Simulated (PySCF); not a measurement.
# PdCl₆ (-2): NMR shieldings

Aim: compute the NMR shieldings of PdCl₆ (-2) (`[Cl][Pd-2]([Cl])([Cl])([Cl])([Cl])[Cl]`).

Computed with PySCF 2.14.0 and routines of our own; the level stands in each step. Atoms count from 0.

4 further runs of the same task are left out: 4 for a known fault of the program.

## Step 1: The system as given

7 atoms, charge -2, multiplicity 1; geometry from: GFN2-xTB.

## Step 2: Geometry optimisation at PBE0-D3(BJ)/def2-SVP

Job settings and geometry (Å):

```
{"job": {"xc": "PBE0", "basis": "def2-SVP", "d3": "d3bj", "grid": 1, "maxiter": 30, "shake": 0.03, "kind": "geom"}, "charge": -2, "multiplicity": 1}
Pd     0.060890    -0.078110     0.012170
Cl    -0.036470    -0.024350     2.317960
Cl    -0.040450     0.002630    -2.351090
Cl     2.424020     0.010590     0.009010
Cl    -2.333960    -0.015870    -0.053810
Cl    -0.019720     2.336610     0.004290
Cl     0.037550    -2.333510    -0.007070
```

Launch:

```sh
$ OMP_NUM_THREADS=1 python heavy_run.py task.json out
```

One launch serves the whole session: the jobs run in the order shown.

Standard output:

```text
step   0  E = -2887.49059597  max force = 0.039117
step   1  E = -2887.49463195  max force = 0.013342
step   2  E = -2887.49492600  max force = 0.001828
step   3  E = -2887.49528684  max force = 0.002914
step   4  E = -2887.49533883  max force = 0.000427
step   5  E = -2887.49534468  max force = 0.000133
optimisation converged
```

Run time: 92 s. Hardware: 1 thread of Arm Neoverse V1, shared host; peak memory 0.58 GiB.

The steps of the relaxation:

| step | energy from step 0 (eV) | largest force component (eV/Å) |
| --- | --- | --- |
| 0 | 0.0000 | 2.0115 |
| 1 | -0.1098 | 0.6861 |
| 2 | -0.1178 | 0.0940 |
| 3 | -0.1276 | 0.1498 |
| 4 | -0.1291 | 0.0220 |
| 5 | -0.1292 | 0.0068 |

Close pairs (by a distance rule), those that changed most:

| bond | before (Å) | after (Å) | change (Å) |
| --- | --- | --- | --- |
| Pd0–Cl6 | 2.256 | 2.350 | +0.094 |
| Pd0–Cl5 | 2.416 | 2.349 | -0.067 |
| Pd0–Cl4 | 2.397 | 2.349 | -0.047 |
| Pd0–Cl1 | 2.308 | 2.350 | +0.041 |
| Pd0–Cl2 | 2.367 | 2.349 | -0.018 |
| Pd0–Cl3 | 2.365 | 2.349 | -0.015 |

The end geometry stands in the next job.

| at the end point | value |
| --- | --- |
| point group (found at 0.08 Å tolerance) | Oh |
| rotational constants (GHz, main isotopes) | 0.655, 0.654, 0.654 |

## Step 3: NMR shieldings: PBE0/pcSseg-1 Pd:us-x2c-TZVPall-2c, spin–orbit

Job settings and geometry (Å):

```
{"job": {"xc": "PBE0", "basis": {"default": "pcSseg-1", "Pd": "us-x2c-TZVPall-2c"}, "rel": "so", "kind": "hnmr"}, "charge": -2, "multiplicity": 1}
Pd     0.013281    -0.014888    -0.009645
Cl    -0.003798    -0.024252     2.339801
Cl     0.025532    -0.003772    -2.358870
Cl     2.362459     0.006467     0.002771
Cl    -2.335872    -0.035143    -0.027324
Cl    -0.005269     2.334319     0.003452
Cl     0.035526    -2.364741    -0.018725
```

Level: PBE0/pcSseg-1 Pd:us-x2c-TZVPall-2c GIAO NMR shielding, X2C with spin-orbit coupling, screened-nuclear two-electron part, Gaussian nuclei, gas phase.

Standard output:

```text
spin-free SCF
coarse grid: 46072 points
cycle   1  E = -7811.2329400383  dE =  1.384e+00  |g| = 3.150e+00  |ddm| = 9.322e+00
cycle   2  E = -7804.5617046926  dE =  6.671e+00  |g| = 7.858e+00  |ddm| = 7.614e+00
cycle   3  E = -7812.2565080363  dE = -7.695e+00  |g| = 2.124e+00  |ddm| = 6.099e+00
cycle   4  E = -7812.9101777734  dE = -6.537e-01  |g| = 3.817e-01  |ddm| = 1.001e+00
cycle   5  E = -7812.9326120499  dE = -2.243e-02  |g| = 1.901e-01  |ddm| = 4.626e-01
cycle   6  E = -7812.9411618541  dE = -8.550e-03  |g| = 2.419e-02  |ddm| = 1.793e-01
cycle   7  E = -7812.9412530862  dE = -9.123e-05  |g| = 1.070e-02  |ddm| = 2.560e-02
cycle   8  E = -7812.9412738467  dE = -2.076e-05  |g| = 5.164e-03  |ddm| = 1.260e-02
cycle   9  E = -7812.9412773118  dE = -3.465e-06  |g| = 2.643e-03  |ddm| = 3.439e-03
final grid: 84880 points
cycle  10  E = -7812.9399573946  dE =  1.095e-05  |g| = 9.336e-03  |ddm| = 6.241e-03
cycle  11  E = -7812.9398146327  dE =  1.428e-04  |g| = 3.274e-02  |ddm| = 2.056e-02
cycle  12  E = -7812.9399700986  dE = -1.555e-04  |g| = 2.739e-04  |ddm| = 1.597e-02
cycle  13  E = -7812.9399700924  dE =  6.141e-09  |g| = 2.954e-04  |ddm| = 6.138e-04
cycle  14  E = -7812.9399701166  dE = -2.421e-08  |g| = 5.033e-05  |ddm| = 3.651e-04
cycle  15  E = -7812.9399701172  dE = -5.257e-10  |g| = 6.031e-06  |ddm| = 4.775e-05
converged SCF energy = -7812.9399701172
two-component SCF
cycle   1  E = -7812.5520238517  dE = -7.813e+03  |FDS-SDF| = 3.125e+01
cycle   2  E = -7813.4185740636  dE = -8.666e-01  |FDS-SDF| = 2.423e-01
cycle   3  E = -7813.4192059428  dE = -6.319e-04  |FDS-SDF| = 1.143e-02
cycle   4  E = -7813.4193618562  dE = -1.559e-04  |FDS-SDF| = 7.991e-03
cycle   5  E = -7813.4194163963  dE = -5.454e-05  |FDS-SDF| = 7.871e-03
cycle   6  E = -7813.4194726962  dE = -5.630e-05  |FDS-SDF| = 5.026e-03
cycle   7  E = -7813.4195047579  dE = -3.206e-05  |FDS-SDF| = 1.416e-03
cycle   8  E = -7813.4195083180  dE = -3.560e-06  |FDS-SDF| = 6.086e-04
cycle   9  E = -7813.4195093071  dE = -9.891e-07  |FDS-SDF| = 2.327e-04
cycle  10  E = -7813.4195094366  dE = -1.295e-07  |FDS-SDF| = 7.225e-05
cycle  11  E = -7813.4195094439  dE = -7.243e-09  |FDS-SDF| = 3.728e-05
converged, E = -7813.4195094439

Field gradients (au) and densities at the nuclei (bohr^-3)
atom        Vxx        Vyy        Vzz        centre      nuclear mean
  0 Pd    -0.0006    -0.0013     0.0019     119834.272     119365.957
  1 Cl    -1.6063    -1.6082     3.2145       2817.071       2817.020
  2 Cl    -1.6070    -1.6090     3.2160       2817.072       2817.020
  3 Cl    -1.6065    -1.6083     3.2148       2817.071       2817.020
  4 Cl    -1.6068    -1.6087     3.2156       2817.071       2817.020
  5 Cl    -1.6086    -1.6087     3.2173       2817.072       2817.020
  6 Cl    -1.6068    -1.6070     3.2138       2817.071       2817.020
without picture change
  0 Pd                           0.0020                    228268.283

Core orbital energies (eV)
atom   shell        mean    spread
  0 Pd 1s       -24210.809   0.000
  0 Pd 2s        -3555.695   0.000
  0 Pd 3s         -649.633   0.000
  0 Pd 4s          -89.175   0.000
  0 Pd 2p1/2     -3295.284   0.000
  0 Pd 2p3/2     -3136.179   0.000
  0 Pd 3p1/2      -546.634   0.000
  0 Pd 3p3/2      -518.554   0.000
  0 Pd 4p1/2       -56.709   0.000
  0 Pd 4p3/2       -52.065   0.000
  0 Pd 3d3/2      -336.546   0.000
  0 Pd 3d5/2      -331.042   0.008
  1 Cl 1s        -2768.703   0.000
  1 Cl 2s         -252.361   0.000
  1 Cl 3s          -13.963   0.000
  1 Cl 2p1/2      -190.207   0.000
  1 Cl 2p3/2      -188.523   0.140
  2 Cl 1s        -2768.704   0.000
  2 Cl 2s         -252.362   0.000
  2 Cl 3s          -13.964   0.000
  2 Cl 2p1/2      -190.207   0.000
  2 Cl 2p3/2      -188.524   0.140
  3 Cl 1s        -2768.703   0.000
  3 Cl 2s         -252.362   0.000
  3 Cl 3s          -13.964   0.000
  3 Cl 2p1/2      -190.207   0.000
  3 Cl 2p3/2      -188.523   0.140
  4 Cl 1s        -2768.704   0.000
  4 Cl 2s         -252.362   0.000
  4 Cl 3s          -13.964   0.000
  4 Cl 2p1/2      -190.207   0.000
  4 Cl 2p3/2      -188.523   0.140
  5 Cl 1s        -2768.705   0.000
  5 Cl 2s         -252.363   0.000
  5 Cl 3s          -13.965   0.000
  5 Cl 2p1/2      -190.208   0.000
  5 Cl 2p3/2      -188.525   0.140
  6 Cl 1s        -2768.703   0.000
  6 Cl 2s         -252.361   0.000
  6 Cl 3s          -13.962   0.000
  6 Cl 2p1/2      -190.206   0.000
  6 Cl 2p3/2      -188.523   0.140

vertical triplet (scalar unrestricted SCF): 1.885 eV

Shielding tensors (ppm)
atom      isotropic    diamagn.    paramagn.     s11        s22        s33       span
  0 Pd    -1848.31     4251.46    -6099.77   -1849.14   -1849.05   -1846.76       2.39
  1 Cl      653.33     1122.68     -469.36     438.69     439.98    1081.31     642.63
  2 Cl      653.06     1122.67     -469.61     438.74     439.23    1081.19     642.45
  3 Cl      653.57     1122.67     -469.10     439.20     440.20    1081.30     642.10
  4 Cl      653.18     1122.68     -469.51     439.03     439.30    1081.20     642.17
  5 Cl      652.48     1122.68     -470.20     438.02     438.31    1081.12     643.10
  6 Cl      653.01     1122.67     -469.66     438.71     438.93    1081.40     642.69
```

Wall time 12 min (1 thread of Arm Neoverse V1, shared host); peak memory 1.8 GiB.

Key values:

| quantity | value |
| --- | --- |
| energy from spin-orbit coupling | -0.4795 Eh |

## Step 4: NMR shieldings: PBE0/pcSseg-1 Pd:us-x2c-TZVPall-2c, spin-free

Job settings and geometry (Å):

```
{"job": {"xc": "PBE0", "basis": {"default": "pcSseg-1", "Pd": "us-x2c-TZVPall-2c"}, "rel": "sf", "kind": "hnmr"}, "charge": -2, "multiplicity": 1}
Pd     0.013281    -0.014888    -0.009645
Cl    -0.003798    -0.024252     2.339801
Cl     0.025532    -0.003772    -2.358870
Cl     2.362459     0.006467     0.002771
Cl    -2.335872    -0.035143    -0.027324
Cl    -0.005269     2.334319     0.003452
Cl     0.035526    -2.364741    -0.018725
```

Level: PBE0/pcSseg-1 Pd:us-x2c-TZVPall-2c GIAO NMR shielding, spin-free X2C, Gaussian nuclei, gas phase.

Standard output:

```text
spin-free SCF
coarse grid: 46072 points
cycle   1  E = -7811.2329400383  dE =  1.384e+00  |g| = 3.150e+00  |ddm| = 9.322e+00
cycle   2  E = -7804.5617046926  dE =  6.671e+00  |g| = 7.858e+00  |ddm| = 7.614e+00
cycle   3  E = -7812.2565080363  dE = -7.695e+00  |g| = 2.124e+00  |ddm| = 6.099e+00
cycle   4  E = -7812.9101777734  dE = -6.537e-01  |g| = 3.817e-01  |ddm| = 1.001e+00
cycle   5  E = -7812.9326120499  dE = -2.243e-02  |g| = 1.901e-01  |ddm| = 4.626e-01
cycle   6  E = -7812.9411618541  dE = -8.550e-03  |g| = 2.419e-02  |ddm| = 1.793e-01
cycle   7  E = -7812.9412530862  dE = -9.123e-05  |g| = 1.070e-02  |ddm| = 2.560e-02
cycle   8  E = -7812.9412738467  dE = -2.076e-05  |g| = 5.164e-03  |ddm| = 1.260e-02
cycle   9  E = -7812.9412773118  dE = -3.465e-06  |g| = 2.643e-03  |ddm| = 3.439e-03
final grid: 84880 points
cycle  10  E = -7812.9399573946  dE =  1.095e-05  |g| = 9.336e-03  |ddm| = 6.241e-03
cycle  11  E = -7812.9398146327  dE =  1.428e-04  |g| = 3.274e-02  |ddm| = 2.056e-02
cycle  12  E = -7812.9399700986  dE = -1.555e-04  |g| = 2.739e-04  |ddm| = 1.597e-02
cycle  13  E = -7812.9399700924  dE =  6.141e-09  |g| = 2.954e-04  |ddm| = 6.138e-04
cycle  14  E = -7812.9399701166  dE = -2.421e-08  |g| = 5.033e-05  |ddm| = 3.651e-04
cycle  15  E = -7812.9399701172  dE = -5.257e-10  |g| = 6.031e-06  |ddm| = 4.775e-05
converged SCF energy = -7812.9399701172
check of the scalar solution
cycle   1  E = -7812.9399701172  dE = -7.813e+03  |FDS-SDF| = 1.640e+00
cycle   2  E = -7812.9401361901  dE = -1.661e-04  |FDS-SDF| = 8.409e-04
cycle   3  E = -7812.9401361903  dE = -2.237e-10  |FDS-SDF| = 1.465e-05
converged, E = -7812.9401361903

Field gradients (au) and densities at the nuclei (bohr^-3)
atom        Vxx        Vyy        Vzz        centre      nuclear mean
  0 Pd    -0.0006    -0.0013     0.0020     119784.342     119316.030
  1 Cl    -1.6099    -1.6119     3.2218       2817.088       2817.036
  2 Cl    -1.6106    -1.6127     3.2233       2817.088       2817.036
  3 Cl    -1.6101    -1.6119     3.2220       2817.088       2817.036
  4 Cl    -1.6105    -1.6124     3.2228       2817.088       2817.036
  5 Cl    -1.6122    -1.6124     3.2246       2817.088       2817.037
  6 Cl    -1.6104    -1.6106     3.2210       2817.088       2817.036
without picture change
  0 Pd                           0.0020                    228274.144

Core orbital energies (eV)
atom   shell        mean    spread
  0 Pd 1s       -24211.755   0.000
  0 Pd 2s        -3555.865   0.000
  0 Pd 3s         -649.655   0.000
  0 Pd 4s          -89.159   0.000
  0 Pd 2p        -3187.620   0.000
  0 Pd 3p         -527.628   0.000
  0 Pd 4p          -53.543   0.001
  0 Pd 3d         -333.237   0.002
  1 Cl 1s        -2768.703   0.000
  1 Cl 2s         -252.361   0.000
  1 Cl 3s          -13.961   0.000
  1 Cl 2p         -189.084   0.218
  2 Cl 1s        -2768.703   0.000
  2 Cl 2s         -252.362   0.000
  2 Cl 3s          -13.962   0.000
  2 Cl 2p         -189.084   0.218
  3 Cl 1s        -2768.703   0.000
  3 Cl 2s         -252.361   0.000
  3 Cl 3s          -13.962   0.000
  3 Cl 2p         -189.084   0.218
  4 Cl 1s        -2768.703   0.000
  4 Cl 2s         -252.361   0.000
  4 Cl 3s          -13.962   0.000
  4 Cl 2p         -189.084   0.218
  5 Cl 1s        -2768.704   0.000
  5 Cl 2s         -252.363   0.000
  5 Cl 3s          -13.963   0.000
  5 Cl 2p         -189.085   0.218
  6 Cl 1s        -2768.702   0.000
  6 Cl 2s         -252.361   0.000
  6 Cl 3s          -13.960   0.000
  6 Cl 2p         -189.083   0.218

Shielding tensors (ppm)
atom      isotropic    diamagn.    paramagn.     s11        s22        s33       span
  0 Pd    -2715.47     4568.72    -7284.19   -2716.41   -2716.22   -2713.77       2.64
  1 Cl      693.53     1140.29     -446.76     501.54     503.14    1075.91     574.37
  2 Cl      693.27     1140.28     -447.01     501.93     502.06    1075.83     573.90
  3 Cl      693.78     1140.28     -446.50     502.08     503.38    1075.89     573.80
  4 Cl      693.39     1140.29     -446.90     502.13     502.21    1075.83     573.71
  5 Cl      692.71     1140.29     -447.59     501.00     501.31    1075.80     574.80
  6 Cl      693.20     1140.28     -447.08     501.70     501.89    1076.01     574.30
```

Wall time 2.4 min (1 thread of Arm Neoverse V1, shared host); peak memory 1.3 GiB.

## Step 5: Shieldings side by side

| run | Pd0 | Cl5 | Cl2 | Cl3 | Cl4 | Cl1 | Cl6 | time |
| --- | --- | --- | --- | --- | --- | --- | --- | --- |
| step 3, PBE0/pcSseg-1 Pd:us-x2c-TZVPall-2c, spin–orbit | -1848.3 | 652.5 | 653.1 | 653.6 | 653.2 | 653.3 | 653.0 | 12 min |
| step 4, PBE0/pcSseg-1 Pd:us-x2c-TZVPall-2c, spin-free | -2715.5 | 692.7 | 693.3 | 693.8 | 693.4 | 693.5 | 693.2 | 2.4 min |

## Step 6: Results

```
                                                                                quantity                                                                              value
                                                                             point group                                                                                 Oh
                                                    rotational constants (main isotopes)                                                               0.65, 0.65, 0.65 GHz
energy from spin-orbit coupling (step 3, PBE0/pcSseg-1 Pd:us-x2c-TZVPall-2c, spin–orbit)                                                                         -0.4795 Eh
                     shieldings (step 3, PBE0/pcSseg-1 Pd:us-x2c-TZVPall-2c, spin–orbit)  Pd0 -1848.3, Cl1 653.3, Cl2 653.1, Cl3 653.6, Cl4 653.2, Cl5 652.5, Cl6 653.0 ppm
                      shieldings (step 4, PBE0/pcSseg-1 Pd:us-x2c-TZVPall-2c, spin-free)  Pd0 -2715.5, Cl1 693.5, Cl2 693.3, Cl3 693.8, Cl4 693.4, Cl5 692.7, Cl6 693.2 ppm
```

In words: The start was shaken at random, so part of the energy gained undoes that. Relaxing lowered the energy by 0.129 eV in 5 steps; the close pair that moved most is Pd0–Cl6, from 2.256 to 2.350 Å. No frequency check was run at this level, so the end point may be a saddle. In steps 3, 4 the highest level lies above zero, so the outer electrons are held by the basis. A contracted two-component basis is stiff near heavy nuclei, so the absolute shieldings of the heavy atoms from it are rough. Pd0 moves most between the runs, by 867 ppm; the labels say what changes from run to run.
